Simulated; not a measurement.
# TePdSe: one candidate of a structure search, part 4 of 4

The task: take a trial cell of TePdSe to zero force and stress.

DFT PBE, scalar-relativistic, plane waves, PAW. The steps go on from the part before.

### Step 7. Variant: ecutwfc 29.4 Ry, pseudopotentials.kind paw, pseudopotentials.source jth

Input file input.yaml:

```yaml
crystal:
  lattice:
    - [4.0298419652, 0.0, 0.0]
    - [0.0, 4.0298419652, 0.0]
    - [0.0, 0.0, 9.0474123772]
  atoms:
    - { symbol: Te, position: [0.5, 0.0, 0.6956513236] }
    - { symbol: Te, position: [0.0, 0.5, 0.3043486764] }
    - { symbol: Pd, position: [0.0, 0.0, 0.5] }
    - { symbol: Pd, position: [0.5, 0.5, 0.5] }
    - { symbol: Se, position: [0.0, 0.0, 0.0] }
    - { symbol: Se, position: [0.5, 0.5, 0.0] }
basis:
  ecutwfc: "29.4 Ry"
kpoints:
  mp_grid: { grid: [10, 10, 4] }
hamiltonian:
  xc: pbe
  pseudopotentials: { kind: paw, source: jth }
scf:
  occupations: { method: gaussian, width: 0.1 }
output:
  forces: true
  eigenvalues: true
  stress: true
```

Command:

```
> dft run input.yaml --threads 1 --pin off --max-ram 2560MiB --backend cpu --events-out ev --progress --plain --runs-dir out
```

What it wrote, shortened:

```text
Warning: basis.ecutwfc = 400.00737781602356 eV is below the records' recommended 1110 eV, and the density's cutoff is lower with it unless basis.ecutrho_ratio is high enough to keep the records' density cutoff: compare with a run at a higher cutoff
Warning: <dir> the checks of this Te dataset prove no rule for summing its radial tables, as where they were carried onto another mesh than they were made on, and Gregory's rule is taken, under which a leading mesh point left out moves its sums only by what lay on the interval it spanned. [...]
Warning: <dir> the checks of this Pd dataset prove no rule for summing its radial tables, as where they were carried onto another mesh than they were made on, and Gregory's rule is taken, under which a leading mesh point left out moves its sums only by what lay on the interval it spanned. [...]
Warning: <dir> the checks of this Se dataset prove no rule for summing its radial tables, as where they were carried onto another mesh than they were made on, and Gregory's rule is taken, under which a leading mesh point left out moves its sums only by what lay on the interval it spanned. [...]
Warning: RAYON_NUM_THREADS=1 ignored (pool sized by the plan → 1); use --threads N
[...]
SCF iter   8: F=-28951.512314 eV  HF=-28951.512314 eV  |F-HF|=3.54e-8  |Δ(HF+E_count)|=   3.08e-7  Δρ=6.79e-6  dr2=6.22e-8  ethr=1.67e-10  ⟨swp⟩=12.3  Hψ=16452  notcnv=0
[...]
SCF converged after 8 iterations
Free energy (F): -28951.512314 eV
[...]
E sigma→0 (E₀):  -28951.499142 eV
Entropy (-TS):   -0.026343 eV (-4.390 meV/atom)
Fermi energy:    9.689060 eV
[...]
--- Forces (eV/Å), atoms counted from 1 ---
  atom   1  Te    -0.00000000     0.00000000     0.29699327
  atom   2  Te     0.00000000     0.00000000    -0.29699327
  atom   3  Pd     0.00000000     0.00000000     0.00000000
  atom   4  Pd    -0.00000000     0.00000000    -0.00000000
  atom   5  Se     0.00000000     0.00000000    -0.00000000
  atom   6  Se    -0.00000000     0.00000000     0.00000000
[...]
--- Stress (GPa, compression-positive) ---
        0.791232      -0.000000       0.000000
       -0.000000       0.791232      -0.000000
        0.000000      -0.000000       1.086225
  P = ⅓ Tr σ = 0.8896 GPa (8.896 kbar)
--- Band table (eV; the first three rows and the last of 63) ---
[...]
```

Run time: 21 s. Hardware: 1 thread of Arm Neoverse V1, shared host; peak memory 0.5 GiB.

```tsv
run	ending	energy change	pressure (GPa)	gap (eV)	force (eV/Å)	cycles	time
step 6	converged	-	0.0	0.00	0.00	-	4.4 min
variant	converged	not comparable	0.9	0.00	0.30	8	21 s
```

Total energies don't compare across a change of potentials; the pressure goes from 0.0 to 0.9 GPa and the largest force goes from 0.00 to 0.30 eV/Å. The cutoff changed too. The cutoff is under what these potentials recommend, as the log warns, so basis error is mixed in.

### Step 8. Outcome

What follows sums up all 4 parts. Changes of volume or cell count from the first structure of part 1.

| quantity | value |
| --- | --- |
| symmetry at the end (tolerance 0.05 Å) | space group P4/nmm (No. 129) |
| conventional cell | a = 4.030 Å, b = 4.030 Å, c = 9.047 Å, α = 90.00°, β = 90.00°, γ = 90.00° |
| volume | 24.49 Å³/atom |
| energy over the elements | -0.05 eV/atom |
| gap on the mesh | none (metal) |

What this shows: The space group P4/nmm (No. 129) is kept, and the volume per atom shrinks by 11.2 % from the first guess. It lies below the elements, which doesn't yet make it stable: competing phases were not computed in this session. No finished test with a distortion of lower symmetry is shown, so the end may be a saddle point. Spin-orbit coupling is left out for Te. Other magnetic orders were not searched.
